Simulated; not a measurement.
# GeSe3N: relaxing cell and atoms, part 2 of 2

Aim: in GeSe3N, a borrowed structure type, volume estimated, relax cell and atoms, then read levels, charges and fields where it ends.

DFT, r2SCAN, no spin polarisation, plane waves, PAW. Relaxing cell and atoms. Earlier steps stand in the parts before.

## (3) The log goes on

Output, continued:

```text
relax step  16: F+E_penalty+E_count = -42239.45955403 eV  Δ(F+E_penalty+E_count) = -1.821e-3 eV  max|allowed force component| = 5.138e-2 eV/Å  Δτ_max = 0.0282 Å  P = -0.046 GPa  Ω = 228.880 Å³  energy of the carried Pulay correction = -4.790e-3 eV  (8 SCF iters, dr2 threshold 1.92e-7 eV, accepted)
relax step  17: F+E_penalty+E_count = -42239.45928482 eV  Δ(F+E_penalty+E_count) = +2.692e-4 eV  max|allowed force component| = 8.701e-2 eV/Å  Δτ_max = 0.0574 Å  P = +0.002 GPa  Ω = 229.423 Å³  energy of the carried Pulay correction = -4.864e-3 eV  (8 SCF iters, dr2 threshold 1.65e-7 eV, rejected (line search))
relax step  18: F+E_penalty+E_count = -42239.46140651 eV  Δ(F+E_penalty+E_count) = -1.852e-3 eV  max|allowed force component| = 1.744e-2 eV/Å  Δτ_max = 0.0279 Å  P = +0.010 GPa  Ω = 229.078 Å³  energy of the carried Pulay correction = -4.817e-3 eV  (11 SCF iters, accepted)
relax step  19: F+E_penalty+E_count = -42239.46165725 eV  Δ(F+E_penalty+E_count) = -2.507e-4 eV  max|allowed force component| = 3.179e-2 eV/Å  Δτ_max = 0.0139 Å  P = +0.008 GPa  Ω = 229.176 Å³  energy of the carried Pulay correction = -4.830e-3 eV  (10 SCF iters, accepted)
relax step  20: F+E_penalty+E_count = -42239.46183040 eV  Δ(F+E_penalty+E_count) = -1.731e-4 eV  max|allowed force component| = 2.830e-2 eV/Å  Δτ_max = 0.0107 Å  P = +0.007 GPa  Ω = 229.269 Å³  energy of the carried Pulay correction = -4.843e-3 eV  (7 SCF iters, dr2 threshold 6.32e-8 eV, accepted)
relax step  21: F+E_penalty+E_count = -42239.46207875 eV  Δ(F+E_penalty+E_count) = -2.484e-4 eV  max|allowed force component| = 1.134e-2 eV/Å  Δτ_max = 0.0101 Å  P = -0.004 GPa  Ω = 229.244 Å³  energy of the carried Pulay correction = -4.839e-3 eV  (10 SCF iters, accepted)
relax step  22: F+E_penalty+E_count = -42239.46223937 eV  Δ(F+E_penalty+E_count) = -1.606e-4 eV  max|allowed force component| = 7.945e-3 eV/Å  Δτ_max = 0.0085 Å  P = -0.002 GPa  Ω = 229.127 Å³  energy of the carried Pulay correction = -4.823e-3 eV  (10 SCF iters, accepted)
relax step  23: F+E_penalty+E_count = -42239.48065878 eV  Δ(F+E_penalty+E_count) = -1.842e-2 eV  max|allowed force component| = 8.606e-3 eV/Å  Δτ_max = 0.0000 Å  P = +0.089 GPa  Ω = 229.127 Å³  stress off target by 2.40e-1 GPa  SCF on the basis re-selected at this cell (its energy is not comparable with the rows above)  (9 SCF iters)
relax step  24: F+E_penalty+E_count = -42239.48154970 eV  Δ(F+E_penalty+E_count) = -8.909e-4 eV  max|allowed force component| = 1.695e-2 eV/Å  Δτ_max = 0.0225 Å  P = +0.037 GPa  Ω = 229.589 Å³  energy of the carried Pulay correction = -7.367e-5 eV  (7 SCF iters, dr2 threshold 1.44e-7 eV, accepted)
relax step  25: F+E_penalty+E_count = -42239.48144203 eV  Δ(F+E_penalty+E_count) = +1.077e-4 eV  max|allowed force component| = 5.085e-2 eV/Å  Δτ_max = 0.0199 Å  P = +0.004 GPa  Ω = 230.534 Å³  energy of the carried Pulay correction = -2.104e-4 eV  (8 SCF iters, dr2 threshold 4.95e-8 eV, accepted)
relax step  26: F+E_penalty+E_count = -42239.48198648 eV  Δ(F+E_penalty+E_count) = -5.445e-4 eV  max|allowed force component| = 2.329e-2 eV/Å  Δτ_max = 0.0156 Å  P = -0.031 GPa  Ω = 230.522 Å³  energy of the carried Pulay correction = -2.047e-4 eV  (7 SCF iters, dr2 threshold 1.62e-7 eV, accepted)
relax step  27: F+E_penalty+E_count = -42239.48213994 eV  Δ(F+E_penalty+E_count) = -1.535e-4 eV  max|allowed force component| = 9.780e-3 eV/Å  Δτ_max = 0.0053 Å  P = -0.002 GPa  Ω = 230.396 Å³  energy of the carried Pulay correction = -1.854e-4 eV  (7 SCF iters, dr2 threshold 1.22e-8 eV, accepted)
iter 1 solved again at ethr=1.09e-7 eV; its pass at ethr=3.10e-3 eV (dr2=1.46e-4 eV) is discarded
SCF iter   1: F=-42239.482364 eV  HF=-42239.482292 eV  |F-HF|=7.18e-5  |Δ(HF+E_count)|=         —  Δρ=5.43e-5  dr2=1.42e-7  dr2_τ=8.74e-8  ethr=1.09e-7  ⟨swp⟩=3.0  Hψ=9354  notcnv=0
SCF iter   2: F=-42239.482327 eV  HF=-42239.482316 eV  |F-HF|=1.07e-5  |Δ(HF+E_count)|=   2.36e-5  Δρ=2.75e-5  dr2=4.38e-8  dr2_τ=5.04e-7  ethr=1.06e-10  ⟨swp⟩=2.2  Hψ=2246  notcnv=0
SCF iter   3: F=-42239.482327 eV  HF=-42239.482326 eV  |F-HF|=3.45e-7  |Δ(HF+E_count)|=   1.03e-5  Δρ=5.40e-6  dr2=1.33e-8  dr2_τ=1.84e-8  ethr=3.27e-11  ⟨swp⟩=2.0  Hψ=2242  notcnv=0
SCF iter   4: F=-42239.482327 eV  HF=-42239.482327 eV  |F-HF|=1.15e-9  |Δ(HF+E_count)|=   3.55e-7  Δρ=4.82e-7  dr2=3.83e-10  dr2_τ=9.70e-11  ethr=9.95e-12  ⟨swp⟩=2.0  Hψ=2242  notcnv=0
SCF iter   5: F=-42239.482327 eV  HF=-42239.482327 eV  |F-HF|=3.57e-10  |Δ(HF+E_count)|=   1.03e-9  Δρ=3.08e-7  dr2=1.47e-10  dr2_τ=3.24e-11  ethr=1.00e-12  ⟨swp⟩=5.5  Hψ=6148  notcnv=0
SCF iter   6: F=-42239.482327 eV  HF=-42239.482327 eV  |F-HF|=2.18e-11  |Δ(HF+E_count)|=  4.00e-10  Δρ=1.38e-7  dr2=5.61e-11  dr2_τ=6.23e-12  ethr=1.00e-12  ⟨swp⟩=5.0  Hψ=5928  notcnv=0
SCF 28 converged in 6 iterations: F = -42239.482327 eV  dr2 = 5.61e-11
relax step  28: F+E_penalty+E_count = -42239.48232659 eV  Δ(F+E_penalty+E_count) = -1.866e-4 eV  max|allowed force component| = 9.783e-3 eV/Å  Δτ_max = 0.0000 Å  P = -0.002 GPa  Ω = 230.396 Å³  stress off target by 3.22e-2 GPa  SCF on the basis re-selected at this cell (its energy is not comparable with the rows above)  (6 SCF iters)
basis re-selected at this cell: Δ(F+E_penalty+E_count) = -1.866e-4 eV, ΔP = -0.000 GPa vs the last step (what re-selecting the basis moved, of the pressure what is left beyond the Pulay correction that the steps carried, after the strain that the cell walked since its last selection, with what the two solves' SCF thresholds leave and, on support functions, any second-order correction that the steps lacked; it is no measure of the basis error at this ecutwfc). This SCF's stress stands 3.22e-2 GPa from its target on what of the cell is left free (relax.cell.stress_tol is 5.00e-2 GPa) and its largest allowed force component is 9.78e-3 eV/Å (relax.f_tol is 3.00e-2 eV/Å): within both
SCF converged after 6 iterations
Free energy (F): -42239.482327 eV
Harris-Foulkes:  -42239.482327 eV  (|F-HF|=2.18e-11)
Internal energy: -42239.482327 eV  (E = F + TS)
E sigma→0 (E₀):  -42239.482327 eV
Fermi energy:    6.992084 eV
--- Per-component energies (eV) ---
  E_band       = -2913.575406
  E_kinetic    = 1179.554644
  E_local      = -21462.425376  (includes V_loc(G=0)·N_el)
  E_nonlocal   = -2641.030016
  E_hartree    = 10164.683422
  E_xc         = -838.814408
  E_vxc        = -930.090952  (∫ρ·V_xc dr)
  E_paw        = -15870.024084  (= ΣΔE_a)
  E_vpaw       = 561.294934  (= ΣTr[D̂ρ^β])
  E_aug_tail   = -0.001221  (compensation charges beyond the density's cutoff)
  E_vtau       = 49.755840  (kinetic-family band-sum trace: ∫τ·v_τ [+ j·A + Jᵃ·Aᵃ] dr)
  E_ewald      = -12758.606005
  E_core_change = -12.819282  (= ΣΔE_core)
  E_smearing   = -0.000000  (= −TS)
  E_closure    = 0.000000  (closes the sum)
  Σ components = -42239.482327   (vs F -42239.482327, Δ=0.00e0)
--- Forces (eV/Å), atoms counted from 1 ---
  atom   1  Se    -0.00978362     0.00202987    -0.00059576
  atom   2  Se     0.00866746     0.00592904    -0.00132417
  atom   3  Se     0.00144096     0.00350248    -0.00504115
  atom   4  Se    -0.00264189    -0.00706275    -0.00413035
  atom   5  Ge     0.00286028     0.00146448     0.00340088
  atom   6  Ge    -0.00018196    -0.00024700    -0.00236626
  atom   7  Se    -0.00375787    -0.00409894     0.00359450
  atom   8  Se    -0.00221260    -0.00069505     0.00233613
  atom   9  N      0.00284253     0.00354263     0.00033724
  atom  10  N      0.00276188    -0.00436826     0.00379660
  max |Σ_I F_I| component: 7.68e-6 eV/Å
--- Stress (GPa, compression-positive) ---
        0.008155       0.022514      -0.002472
        0.022514      -0.018989      -0.006390
       -0.002472      -0.006390       0.003607
  P = ⅓ Tr σ = -0.0024 GPa (-0.024 kbar)
--- Band table (eV; the first three rows and the last of 19) ---
  k-point 0: bands = ["-42.6927", "-42.6213", "-42.6053", "-42.5411", "-42.5034", "-42.4942", "-42.4456", "-42.4224", "-42.4203", "-42.4190", "-42.3933", "-42.2635", "-42.2616", "-42.2550", "-42.2521", "-42.2442", "-42.2431", "-42.2309", "-42.2018", "-42.1982", "-42.1856", "-42.1545", "-42.1403", "-42.0897", "-41.9687", "-41.9680", "-41.9618", "-41.9596", "-41.9065", "-41.8960", "-18.3884", "-18.3781", "-18.3606", "-18.3518", "-18.3500", "-18.3390", "-18.3352", "-18.3280", "-18.3135", "-18.3126", "-12.5752", "-11.6872", "-7.6542", "-7.3411", "-6.8367", "-6.7716", "-5.5412", "-3.9356", "-1.7299", "-0.4347", "0.3758", "0.4807", "0.7655", "0.9343", "1.3926", "1.8933", "3.4361", "3.6863", "4.0117", "4.1451", "4.1907", "4.4331", "4.7178", "5.2896", "5.4911", "5.7788", "6.2496", "7.9272", "8.5477", "9.0113", "10.0148", "10.3539", "10.5750", "10.6544", "10.8740", "11.1857", "11.5031", "11.8705", "12.4796", "12.6239", "13.6160"]
  k-point 1: bands = ["-42.6927", "-42.6213", "-42.6053", "-42.5411", "-42.5034", "-42.4942", "-42.4456", "-42.4224", "-42.4203", "-42.4190", "-42.3933", "-42.2635", "-42.2616", "-42.2550", "-42.2521", "-42.2442", "-42.2430", "-42.2309", "-42.2018", "-42.1982", "-42.1856", "-42.1545", "-42.1403", "-42.0897", "-41.9687", "-41.9680", "-41.9618", "-41.9596", "-41.9065", "-41.8960", "-18.3883", "-18.3781", "-18.3606", "-18.3518", "-18.3500", "-18.3390", "-18.3352", "-18.3280", "-18.3134", "-18.3126", "-12.5539", "-11.6813", "-7.6715", "-7.4254", "-6.9397", "-6.8512", "-5.1847", "-4.0505", "-1.6593", "-0.6795", "0.3116", "0.4431", "0.8415", "1.0394", "1.3856", "2.0569", "3.0685", "3.5598", "3.7568", "4.3651", "4.5297", "4.7900", "5.1572", "5.4001", "5.6562", "5.9109", "6.3412", "7.6203", "8.3484", "8.8482", "9.8065", "9.9175", "10.3685", "10.5485", "10.8350", "11.2571", "11.4490", "11.8968", "12.3672", "12.5933", "13.7790"]
  k-point 2: bands = ["-42.6927", "-42.6213", "-42.6053", "-42.5411", "-42.5034", "-42.4942", "-42.4456", "-42.4224", "-42.4203", "-42.4190", "-42.3933", "-42.2635", "-42.2616", "-42.2550", "-42.2521", "-42.2442", "-42.2430", "-42.2309", "-42.2018", "-42.1982", "-42.1856", "-42.1545", "-42.1403", "-42.0897", "-41.9687", "-41.9680", "-41.9618", "-41.9596", "-41.9065", "-41.8960", "-18.3881", "-18.3781", "-18.3606", "-18.3518", "-18.3500", "-18.3390", "-18.3351", "-18.3280", "-18.3134", "-18.3126", "-12.5318", "-11.6757", "-7.7191", "-7.4686", "-7.0769", "-6.8595", "-4.6558", "-4.4019", "-1.6399", "-0.7816", "0.3033", "0.4062", "0.8675", "1.1177", "1.4033", "2.0575", "2.9717", "3.3291", "3.8453", "4.4510", "4.4844", "5.3082", "5.4011", "5.5474", "5.9099", "6.2051", "6.3733", "7.5752", "8.1223", "8.6674", "9.0767", "9.7911", "10.0163", "10.4002", "10.9223", "11.3220", "11.4782", "11.8879", "12.2086", "12.2651", "13.9301"]
  k-point 18: bands = ["-42.6927", "-42.6213", "-42.6053", "-42.5411", "-42.5034", "-42.4942", "-42.4456", "-42.4224", "-42.4204", "-42.4190", "-42.3933", "-42.2635", "-42.2616", "-42.2549", "-42.2521", "-42.2442", "-42.2431", "-42.2309", "-42.2018", "-42.1982", "-42.1856", "-42.1545", "-42.1403", "-42.0897", "-41.9687", "-41.9680", "-41.9618", "-41.9596", "-41.9065", "-41.8960", "-18.3882", "-18.3781", "-18.3607", "-18.3518", "-18.3499", "-18.3389", "-18.3352", "-18.3280", "-18.3136", "-18.3124", "-12.5127", "-11.6787", "-8.0734", "-7.4259", "-7.0084", "-6.7244", "-4.5464", "-4.1559", "-1.6171", "-0.8899", "-0.0250", "0.1952", "0.8832", "1.0658", "1.7697", "2.2754", "3.3363", "3.7576", "3.9482", "4.1554", "4.3688", "4.7617", "5.1122", "5.4158", "5.6582", "6.1180", "6.7762", "7.2256", "8.3603", "8.7713", "9.3229", "9.4377", "9.9458", "10.1445", "10.6958", "11.0878", "11.4813", "11.6942", "11.9817", "12.2629", "14.0459"]
--- Relaxed structure (26 steps of the walk, 24 accepted, 2 SCFs on fresh bases) ---
  F+E_penalty+E_count = -42239.48232659 eV   max|allowed force component| = 9.783e-3 eV/Å   (the final SCF, on the basis selected at the relaxed cell)
  cell:  # Å, volume = 230.3962 Å³
    - [6.327919907890642, 0.1898435668168629, 0.1281918687115566]
    - [0.18923689988360676, 6.338941162713813, -0.18676473094312815]
    - [0.09441484291888257, -0.13775354654590014, 5.755071183205902]
  atoms:
    - { symbol: Se, position: [0.11846958361779346, 0.6662783153596753, -0.059489088424487635] }
    - { symbol: Se, position: [0.5875388846393508, 0.762441374214522, 1.041299392639373] }
    - { symbol: Se, position: [0.695095366678447, 0.27578140358364994, 0.0715674137476683] }
    - { symbol: Se, position: [0.2984965784153526, 0.14761050746952717, 0.9455600797733589] }
    - { symbol: Ge, position: [0.09031059352862113, 0.5541762956085584, 0.5076883595235462] }
    - { symbol: Ge, position: [0.4419140686803817, 0.04816643456733609, 0.3379867793447689] }
    - { symbol: Se, position: [1.0134182109405554, 0.9578830367493598, 0.5389957629529256] }
    - { symbol: Se, position: [0.4916725256888367, 0.5570552527290573, 0.5265533169279202] }
    - { symbol: N, position: [1.0716971168427734, 0.9486119252105844, 0.8593338989885319] }
    - { symbol: N, position: [0.6043500709678872, 0.5299034545077295, 1.2210820845263952] }
--- Löwdin populations: 10 sites ---
  site symbol       q [e]
     0     Se     15.7910
     1     Se     15.7096
     2     Se     15.7650
     3     Se     15.9098
     4     Ge     13.8327
     5     Ge     13.8129
     6     Se     15.8230
     7     Se     15.8399
     8      N      5.5643
     9      N      5.5301
  spilling = 0.003148 (of n_electrons = 134.000000)
```

Wall time 21 min (2 threads of Intel Xeon Platinum 8375C at 2.90GHz (Ice Lake), shared host); peak memory 1.1 GiB.

Step by step:

```csv
step,energy from step 1 (eV/cell),largest force component (eV/Å),pressure (GPa),volume (Å³)
1,0.0000,0.8700,-5.03,196.41
2,-0.5742,1.2649,1.61,177.73
3,-1.2357,1.8163,8.20,168.47
4,-2.3650,1.6872,9.41,172.05
5,-3.6298,1.2396,5.22,185.04
6,-4.3937,0.6489,3.01,194.99
7,-4.8233,0.5606,1.14,204.44
8,-5.1923,0.6106,0.20,209.12
9,-5.2964,0.4729,0.25,213.14
10,-5.4218,0.4399,0.20,216.12
11,-5.5387,0.3139,-0.34,220.14
12,-5.6087,0.7619,-0.07,224.83
13,-5.6590,0.2631,-0.09,226.19
14x,-5.6573,0.2465,0.00,230.00
15,-5.6820,0.0555,0.09,227.98
16,-5.6838,0.0514,-0.05,228.88
17x,-5.6836,0.0870,0.00,229.42
18,-5.6857,0.0174,0.01,229.08
19,-5.6859,0.0318,0.01,229.18
20,-5.6861,0.0283,0.01,229.27
21,-5.6864,0.0113,0.00,229.24
22,-5.6865,0.0079,0.00,229.13
23,-5.7049,0.0086,0.09,229.13
24,-5.7058,0.0170,0.04,229.59
25,-5.7057,0.0508,0.00,230.53
26,-5.7063,0.0233,-0.03,230.52
27,-5.7064,0.0098,0.00,230.40
28,-5.7066,0.0098,0.00,230.40
```

Step 1 is the start. Steps 23, 28 repeat the geometry before on a plane-wave basis chosen anew for that cell, so the energy can jump there without any move; the table keeps such jumps. 2 steps were tried and not accepted (marked x).

| input's cell | before | after | change |
| --- | --- | --- | --- |
| a (Å) | 6.423 | 6.332 | -1.4 % |
| b (Å) | 6.404 | 6.345 | -0.9 % |
| c (Å) | 4.776 | 5.757 | +20.6 % |
| α (°) | 90.16 | 93.03 | +2.87° |
| β (°) | 89.93 | 87.94 | -1.99° |
| γ (°) | 90.05 | 86.61 | -3.44° |
| volume (Å³/atom) | 19.64 | 23.04 | +17.3 % |

The atom that moved most is N10, by 1.50 Å, apart from the change of the cell.

## (4) Density of states

Counts of states in windows (eV from the Fermi level; tetrahedra), total and projected:

```csv
from,to,total,Ge s,Ge p,N p,Se p
-9.0,-8.0,2.29,1.06,0.02,0.22,0.74
-8.0,-7.0,1.89,0.80,0.03,0.14,0.60
-7.0,-6.0,6.35,0.32,0.28,2.11,3.07
-6.0,-5.0,3.48,0.15,0.12,1.42,1.50
-5.0,-4.0,2.00,0.08,0.09,0.90,0.81
-4.0,-3.0,5.68,0.13,1.03,0.39,3.92
-3.0,-2.0,6.21,0.20,0.93,0.43,4.39
-2.0,-1.0,6.43,0.31,0.61,0.51,4.78
-1.0,0.0,3.68,0.17,0.26,0.55,2.55
0.0,1.0,2.01,0.03,0.11,0.43,1.28
1.0,2.0,3.85,0.04,0.67,0.24,2.19
2.0,3.0,4.51,0.04,2.14,0.24,1.52
3.0,4.0,5.86,0.05,2.22,0.64,2.24
```

On the mesh the valence top lies at -0.09 eV and the conduction bottom at 0.09 eV on this scale.

## (5) How the electrons are shared

Gathered by element (positive charge: electrons given up): Löwdin charges also hold the electrons that the projection spills.

```csv
element,atoms,Löwdin charge (e)
Se,6,+0.09 to +0.29
Ge,2,+0.17 to +0.19
N,2,-0.56 to -0.53
```

Löwdin charges rest on a small set of atomic orbitals that misses 0.3 % of the electrons, so they need not add up to the cell's charge and can differ from Bader's even in sign.

## (6) Maps of the fields

Maps in the plane spanned by a and c at height 0.554 along b (axes of the input's cell), one cell: a runs left to right (19 points from zero), c bottom to top (17 points), 88° apart. Inside the augmentation spheres the fields are the smooth ones.

Valence density. Ten steps from '0' (0.02 e/Å³) to '9' (41.90 e/Å³), finer at the low end (step k begins (100^(k/10) - 1)/99 of the way up):
```
1232110000000000000
1222110000000000000
1111100000000000000
0111100000000000000
0111000011110000000
1121100123321000000
2553111257631000001
4896211269952000001
3895211257741000001
2342111123321000001
1111000011222100000
0000000001344210000
0000000001344310000
0000000001344310000
0000000001233210000
0111100000111100000
1122100000000000000
```

ELF. Ten even steps from '0' (0.01) to '9' (0.87):
```
9888886101121100038
9988886100111100037
8998874000000000026
6888741012321000014
5555421257887300013
4433334678999720045
4102347864699830165
2000358951278720276
3001468962266410276
5323457765665310077
7654444446888750038
6654210137988983003
1110000048824995000
1222100038955983000
6777630015888741002
8988872002454210006
9988885001221100027
```

Atoms within 0.2 Å of the plane, in fractions of a and c: Ge at (0.09, 0.51), Se at (0.49, 0.53), N at (0.60, 0.22).

Scans along the contacts give these minima of the density:

```csv
contact,length (Å),minimum at (fraction),density (e/Å³),ELF
Se3–N10,1.838,deep in a PAW sphere,–,–
Ge6–Se2,2.533,0.45,0.455,0.57
```

## (7) What came out

The summary covers parts 1 to 2.

```
                                      quantity                                                                      value
                                         moves                                                                         23
                                 energy gained                                                             568.8 meV/atom
                                  largest move                                                               1.50 Å (N10)
          space group (0.01 Å), before / after                                                                    P1 / P1
                                          cell  a = 6.332 Å, b = 6.345 Å, c = 5.757 Å, α = 93.03°, β = 87.94°, γ = 86.61°
                                        volume                                                    23.04 Å³/atom (+17.3 %)
                           pressure at the end                                                                   0.00 GPa
formation energy (elements from separate runs)                                                               0.47 eV/atom
                                    gap (mesh)                                                          0.18 eV, indirect
                              least direct gap                                                                    0.28 eV
```

What this shows: The volume grew by 17.3 %, and the largest move of an atom is 1.50 Å apart from the change of the cell; the energy fell by 568.8 meV per atom. The shape changed more than that tells: the edges moved by -1, -1, +21 %. By a distance rule the end structure falls into sheets, and the functional has no dispersion term: where only weak forces hold such sheets, the spacing at the end is too wide to trust. It is gapped: 0.18 eV, with the least direct gap at 0.28 eV; within 0.7 eV of the edges the states project mainly on Se p (66 %) and N p (19 %) below and Se p (64 %) and N p (22 %) above. Gaps from semilocal functionals tend to lie below the measured ones. Against the elements' reference phases (Se trigonal (grey) selenium, Ge diamond, N2 molecule; separate runs with the same functional) the formation energy is 0.47 eV per atom, so at this geometry it is not bound against them.
